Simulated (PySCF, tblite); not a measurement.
# C₄H₇AlOS: geometry, infrared bands and NMR shifts

Aim: predict the infrared bands and NMR shifts of C₄H₇AlOS (`C=C[C@H]1C[S][AlH][O]1`).

Programs: tblite 0.8.0 and PySCF 2.14.0, with density-fitted response routines of our own. Each step states its level of theory. These are calculated values for one molecule in the gas phase, unless marked as measured. Atoms count from 0, in the outputs and in this text.

## (1) The starting structure

14 atoms, charge 0, multiplicity 1; geometry from: force field or distance geometry start.

Bonds of the start (Å): C0–C1 1.31, C1–C2 1.50, C2–C3 1.49, C3–S4 1.82, S4–Al5 2.30, Al5–O6 1.86, O6–C2 1.38, C0–H7 1.09, C0–H8 1.09, C1–H9 1.12, C2–H10 1.09, C3–H11 1.12, C3–H12 1.10, Al5–H13 1.61.

## (2) Relaxing the molecule with GFN2-xTB

What the job is given:

```
{"job": {"kind": "relax", "xc": "GFN2-xTB", "basis": "xTB"}, "charge": 0, "multiplicity": 1}
C     -2.167300     0.228000     0.429700
C     -0.971200     0.334000     0.956600
C      0.301600     0.190300     0.183100
C      0.505600    -1.239800    -0.177100
S      2.101200    -1.329000    -1.045800
Al     1.904000     0.896600    -1.593000
O      0.158200     0.954300    -0.958300
H     -3.091400     0.333900     1.005800
H     -2.252700     0.036900    -0.644400
H     -0.916300     0.520700     2.056700
H      1.108400     0.596800     0.788800
H      0.675300    -1.822000     0.766300
H     -0.324000    -1.675900    -0.748300
H      2.968100     1.974700    -1.042400
```

Command:

```console
> OMP_NUM_THREADS=1 python probes_run.py task.json out
```

The driver reads the jobs from task.json and runs them one after another.

The program printed:

```text
step      E/eV     max force
  0    -558.36163    3.347
  1    -558.69784    1.924
  2    -558.85820    1.389
  3    -558.91413    0.770
  4    -558.96147    0.488
  5    -558.99517    0.413
  6    -559.00697    0.302
  7    -559.02238    0.357
  8    -559.03198    0.360
  9    -559.04199    0.217
 10    -559.04777    0.223
 11    -559.05406    0.233
 12    -559.06231    0.341
 13    -559.07499    0.398
 14    -559.09166    0.341
 15    -559.11093    0.385
 16    -559.12978    0.425
 17    -559.15013    0.623
 18    -559.17323    0.622
 19    -559.19067    0.383
 20    -559.20325    0.277
 21    -559.21507    0.319
 22    -559.22561    0.387
 23    -559.23738    0.399
 24    -559.24865    0.230
 25    -559.25842    0.230
 26    -559.26266    0.258
 27    -559.27460    0.249
 28    -559.28052    0.243
 29    -559.28771    0.213
 30    -559.29458    0.277
 31    -559.30304    0.343
 32    -559.31065    0.261
 33    -559.31844    0.238
 34    -559.32499    0.178
 35    -559.33092    0.181
 36    -559.33638    0.184
 37    -559.34072    0.153
 38    -559.34463    0.132
 39    -559.34826    0.161
 40    -559.35108    0.125
 41    -559.35305    0.095
 42    -559.35456    0.093
 43    -559.35625    0.108
 44    -559.35829    0.137
 45    -559.35985    0.110
 46    -559.36106    0.082
 47    -559.36221    0.104
 48    -559.36348    0.103
 49    -559.36470    0.103
 50    -559.36564    0.081
 51    -559.36635    0.063
 52    -559.36699    0.074
 53    -559.36766    0.075
 54    -559.36831    0.058
 55    -559.36896    0.064
 56    -559.36968    0.090
 57    -559.37056    0.102
 58    -559.37143    0.091
 59    -559.37224    0.079
 60    -559.37297    0.081
 61    -559.37370    0.077
 62    -559.37443    0.071
 63    -559.37507    0.062
 64    -559.37557    0.053
 65    -559.37599    0.052
 66    -559.37640    0.053
 67    -559.37686    0.052
 68    -559.37738    0.074
 69    -559.37791    0.050
 70    -559.37838    0.050
 71    -559.37876    0.045
 72    -559.37913    0.060
 73    -559.37968    0.089
 74    -559.38059    0.080
 75    -559.38206    0.108
 76    -559.38397    0.109
 77    -559.38612    0.122
 78    -559.38741    0.229
 79    -559.38982    0.161
 80    -559.39157    0.097
 81    -559.39408    0.155
 82    -559.39562    0.154
 83    -559.39775    0.155
 84    -559.40002    0.115
 85    -559.40126    0.208
 86    -559.40246    0.092
 87    -559.40330    0.088
 88    -559.40423    0.095
 89    -559.40501    0.146
 90    -559.40617    0.148
 91    -559.40713    0.140
 92    -559.40808    0.130
 93    -559.40935    0.097
 94    -559.41062    0.110
 95    -559.41224    0.089
 96    -559.41294    0.106
 97    -559.41313    0.160
 98    -559.41416    0.074
 99    -559.41464    0.062
100    -559.41544    0.044
101    -559.41561    0.049
102    -559.41578    0.037
103    -559.41596    0.041
104    -559.41615    0.045
105    -559.41641    0.053
106    -559.41670    0.061
107    -559.41698    0.082
108    -559.41730    0.059
109    -559.41776    0.094
110    -559.41855    0.098
111    -559.41989    0.109
112    -559.42150    0.118
113    -559.42363    0.099
114    -559.42532    0.093
115    -559.42650    0.081
116    -559.42717    0.063
117    -559.42762    0.058
118    -559.42796    0.043
119    -559.42820    0.035
120    -559.42830    0.018
121    -559.42836    0.018
122    -559.42839    0.013
123    -559.42842    0.014
124    -559.42843    0.007
```

The steps of the relaxation: (not every step is listed)

| step | energy from step 0 (eV) | largest force (eV/Å) |
| --- | --- | --- |
| 0 | 0.0000 | 3.3468 |
| 1 | -0.3362 | 1.9243 |
| 2 | -0.4966 | 1.3889 |
| 3 | -0.5525 | 0.7704 |
| 4 | -0.5998 | 0.4876 |
| 5 | -0.6335 | 0.4134 |
| 6 | -0.6453 | 0.3015 |
| 7 | -0.6608 | 0.3572 |
| 8 | -0.6703 | 0.3603 |
| 19 | -0.8290 | 0.3829 |
| 30 | -0.9330 | 0.2775 |
| 41 | -0.9914 | 0.0946 |
| 52 | -1.0054 | 0.0744 |
| 63 | -1.0134 | 0.0622 |
| 74 | -1.0190 | 0.0802 |
| 85 | -1.0396 | 0.2081 |
| 96 | -1.0513 | 0.1058 |
| 107 | -1.0553 | 0.0820 |
| 118 | -1.0663 | 0.0435 |
| 119 | -1.0666 | 0.0351 |
| 120 | -1.0667 | 0.0184 |
| 121 | -1.0667 | 0.0179 |
| 122 | -1.0668 | 0.0130 |
| 123 | -1.0668 | 0.0141 |
| 124 | -1.0668 | 0.0068 |

Distances of close pairs at the start and the end, largest changes first:

| bond | before (Å) | after (Å) | change (Å) |
| --- | --- | --- | --- |
| Al5–O6 | 1.858 | 1.674 | -0.184 |
| Al5–H13 | 1.612 | 1.499 | -0.113 |
| S4–Al5 | 2.300 | 2.209 | -0.092 |
| C2–C3 | 1.489 | 1.551 | +0.062 |
| C1–H9 | 1.117 | 1.081 | -0.036 |
| C3–H11 | 1.121 | 1.088 | -0.033 |
| C3–S4 | 1.819 | 1.847 | +0.028 |
| C2–O6 | 1.381 | 1.405 | +0.024 |

The next job starts from the end point, and lists it.

## (3) Infrared spectrum with GFN2-xTB

What the job is given:

```
{"job": {"kind": "ir", "xc": "GFN2-xTB", "basis": "xTB"}, "charge": 0, "multiplicity": 1}
C     -2.112125     0.708497     0.275901
C     -1.167732     0.023111     0.889849
C      0.298738     0.121010     0.570768
C      0.784425    -1.280009     0.117434
S      2.340386    -1.231283    -0.876075
Al     1.746861     0.780108    -1.569103
O      0.571785     1.083589    -0.415716
H     -3.151241     0.602058     0.534548
H     -1.871133     1.410028    -0.504994
H     -1.396317    -0.681140     1.678095
H      0.841506     0.402187     1.484577
H      0.975327    -1.918868     0.977640
H      0.020084    -1.740583    -0.509545
H      2.118758     1.720823    -2.675547
```

The program printed:

```text
mode    cm-1     km/mol
  1      58.6      0.29
  2      94.6      0.02
  3     124.7      3.61
  4     219.5      0.60
  5     290.8     18.26
  6     305.4      0.58
  7     376.2     89.09
  8     420.0    109.04
  9     456.1     13.90
 10     508.4    110.04
 11     540.6     16.37
 12     637.2     29.37
 13     725.5      1.81
 14     769.8     92.60
 15     860.8     10.71
 16     895.7      6.82
 17     945.0      8.08
 18     989.9      6.46
 19    1008.7     63.60
 20    1017.4     25.63
 21    1103.7     18.76
 22    1153.0     29.83
 23    1209.1      5.71
 24    1265.2      0.71
 25    1278.3      3.74
 26    1304.8      6.63
 27    1393.4      0.12
 28    1441.0      0.94
 29    1713.0      6.52
 30    2020.5    432.80
 31    2864.3     39.13
 32    2970.7      9.48
 33    3005.2      7.01
 34    3063.2     27.26
 35    3107.8      8.30
 36    3136.5     37.66
```

Which atoms move in the most intense modes:

| cm⁻¹ | km/mol | atoms |
| --- | --- | --- |
| 376 | 89.1 | H13 71 %, Al5 18 % |
| 420 | 109.0 | H13 69 % |
| 508 | 110.0 | Al5 38 %, S4 37 % |
| 770 | 92.6 | O6 42 %, Al5 25 %, C2 13 % |
| 1009 | 63.6 | O6 22 %, H9 19 %, H8 15 %, H7 14 % |
| 2020 | 432.8 | H13 96 % |
| 2864 | 39.1 | H10 93 % |
| 3136 | 37.7 | H7 50 %, H8 38 % |

## (4) Shielding tensors: PBE0/pcSseg-1

Settings changed since step 3:

```diff
@@ -1,2 +1,2 @@
-{"job": {"kind": "ir", "xc": "GFN2-xTB", "basis": "xTB"}, "charge": 0, "multiplicity": 1}
+{"job": {"kind": "nmr", "xc": "PBE0", "basis": "pcSseg-1"}, "charge": 0, "multiplicity": 1}
 C     -2.112125     0.708497     0.275901
```

Level: GIAO PBE0/pcSseg-1 NMR shielding, non-relativistic, gas phase.

The program printed:

```text
coarse grid: 13024 points
cycle   1  E = -871.7808068066  dE =  8.880e-01  |g| = 7.751e-01  |ddm| = 3.498e+00
cycle   2  E = -871.5390191203  dE =  2.418e-01  |g| = 1.358e+00  |ddm| = 1.690e+00
cycle   3  E = -871.8957198006  dE = -3.567e-01  |g| = 1.575e-01  |ddm| = 1.225e+00
cycle   4  E = -871.9011035642  dE = -5.384e-03  |g| = 5.509e-02  |ddm| = 2.228e-01
cycle   5  E = -871.9018482613  dE = -7.447e-04  |g| = 1.156e-02  |ddm| = 6.437e-02
cycle   6  E = -871.9018719089  dE = -2.365e-05  |g| = 6.093e-03  |ddm| = 1.511e-02
cycle   7  E = -871.9018813170  dE = -9.408e-06  |g| = 1.256e-03  |ddm| = 6.226e-03
final grid: 117280 points
cycle   8  E = -871.9566300564  dE = -2.410e-05  |g| = 1.084e-02  |ddm| = 2.700e-02
cycle   9  E = -871.9565985751  dE =  3.148e-05  |g| = 1.658e-02  |ddm| = 2.078e-02
cycle  10  E = -871.9566535938  dE = -5.502e-05  |g| = 1.598e-03  |ddm| = 1.338e-02
cycle  11  E = -871.9566541982  dE = -6.044e-07  |g| = 2.298e-04  |ddm| = 1.582e-03
cycle  12  E = -871.9566542110  dE = -1.281e-08  |g| = 8.855e-05  |ddm| = 3.331e-04
cycle  13  E = -871.9566542128  dE = -1.842e-09  |g| = 2.579e-05  |ddm| = 9.340e-05
cycle  14  E = -871.9566542130  dE = -1.576e-10  |g| = 7.768e-06  |ddm| = 3.285e-05
converged SCF energy = -871.9566542130

GIAO shielding tensors (ppm)
atom      isotropic    diamagn.    paramagn.     s11        s22        s33       span
  0 C       68.506     253.105    -184.598    -44.957     72.530    177.945    222.903
  1 C       38.928     258.072    -219.144    -84.789     52.791    148.782    233.571
  2 C      108.370     241.600    -133.230     87.612    103.683    133.816     46.204
  3 C      143.275     253.049    -109.774    105.420    155.589    168.816     63.396
  4 S      633.780    1056.987    -423.206    568.687    616.652    716.002    147.315
  5 Al     364.937     797.298    -432.360    297.501    324.120    473.191    175.690
  6 O      229.680     394.508    -164.827    123.310    267.308    298.422    175.112
  7 H       26.245      28.610      -2.365     23.759     25.301     29.675      5.915
  8 H       25.760      31.470      -5.710     22.728     23.672     30.881      8.152
  9 H       25.576      31.553      -5.977     23.155     24.744     28.831      5.676
 10 H       27.030      30.165      -3.135     23.098     25.090     32.903      9.805
 11 H       28.519      31.162      -2.642     22.446     27.954     35.158     12.712
 12 H       28.969      32.231      -3.261     22.759     28.514     35.635     12.876
 13 H       27.154      29.046      -1.891     23.155     23.647     34.661     11.506
```

It took 25 s on 1 thread of Arm Neoverse V1, shared host; peak memory 0.76 GiB.

Shifts follow as δ = σ(reference) − σ, with reference shieldings (ppm) from runs at the same level and on the same kind of geometry: ¹H TMS 31.72, ¹³C TMS 186.9, ¹⁷O H2O 336.1, ³³S CS2 504, ²⁷Al AlH4- 490.0. The references are single molecules in the gas phase, so shifts against H2O, NH3, PH3, H3PO4 or CFCl3 are not on the usual liquid scales and can be off by tens of ppm. Shifts against hydride references such as AlH4− lie on their own scale.

| atoms | environment | σ (ppm) | δ (ppm) |
| --- | --- | --- | --- |
| C1 | alkene CH | 38.9 | 148.0 |
| C0 | terminal =CH2 carbon | 68.5 | 118.4 |
| C2 | allylic sp3 CH bonded to O | 108.4 | 78.6 |
| C3 | sp3 CH2 bonded to S | 143.3 | 43.7 |
| H9 | hydrogen on an alkene CH | 25.58 | 6.14 |
| H8 | hydrogen on a terminal =CH2 carbon | 25.76 | 5.96 |
| H7 | hydrogen on a terminal =CH2 carbon | 26.25 | 5.47 |
| H10 | hydrogen on an allylic sp3 CH bonded to O | 27.03 | 4.69 |
| H13 | hydrogen on an aluminium bonded to O, S, in a 5-membered ring | 27.15 | 4.56 |
| H11 | hydrogen on an sp3 CH2 bonded to S | 28.52 | 3.20 |
| H12 | hydrogen on an sp3 CH2 bonded to S | 28.97 | 2.75 |
| S4 | sulfur bonded to C, Al, in a 5-membered ring | 634 | -130 |
| Al5 | aluminium bonded to O, S, H, in a 5-membered ring | 364.9 | 125.0 |
| O6 | oxygen bonded to C, Al, in a 5-membered ring | 229.7 | 106.4 |

Charges from the same density, by scheme (e):

| atoms | Mulliken | IAO | Hirshfeld | ESP fit |
| --- | --- | --- | --- | --- |
| C0 | -0.12 | -0.31 | -0.10 | -0.37 |
| C1 | -0.25 | -0.15 | -0.05 | -0.15 |
| C2 | 0.18 | 0.10 | 0.04 | 0.20 |
| C3 | -0.34 | -0.34 | -0.08 | -0.16 |
| S4 | -0.34 | -0.26 | -0.18 | -0.45 |
| Al5 | 0.95 | 0.93 | 0.55 | 0.94 |
| O6 | -0.70 | -0.67 | -0.29 | -0.55 |

Mayer bond orders: C0–C1 2.00, C1–C2 1.00, C2–C3 0.96, C3–S4 0.99, S4–Al5 0.96, Al5–O6 0.91, O6–C2 0.91.

Ring of atoms C2, C3, S4, Al5, O6: NICS(0) -6.8, NICS(1) -3.2, NICS(1)zz -1.1 ppm (means of both faces).

## (5) What came out

```
                                 quantity                                         value
strongest single infrared mode (GFN2-xTB)                         2020 cm⁻¹, 433 km/mol
             zero-point energy (GFN2-xTB)                                 61.9 kcal/mol
   ¹³C shifts against TMS (PBE0/pcSseg-1)                  148.0, 118.4, 78.6, 43.7 ppm
    ¹H shifts against TMS (PBE0/pcSseg-1)  6.14, 5.96, 5.47, 4.69, 4.56, 3.20, 2.75 ppm
   ³³S shifts against CS2 (PBE0/pcSseg-1)                                      -130 ppm
²⁷Al shifts against AlH4- (PBE0/pcSseg-1)                                     125.0 ppm
   ¹⁷O shifts against H2O (PBE0/pcSseg-1)                                     106.4 ppm
```

**Reading.** Relaxing lowered the energy by 1.067 eV in 124 steps; the close pair that moved most is Al5–O6, from 1.858 to 1.674 Å. No mode is imaginary among the 36: a minimum at this level. The strongest single mode, at 2020 cm⁻¹, moves mainly H13. Unscaled tight-binding wavenumbers are off by several per cent, some by more. Its intensities can rank the bands wrongly. C1 (alkene CH) lies farthest downfield among carbon, at 148.0 ppm; the olefinic region. The most deshielded hydrogen is H9 (hydrogen on an alkene CH), at 6.14 ppm: olefinic region.
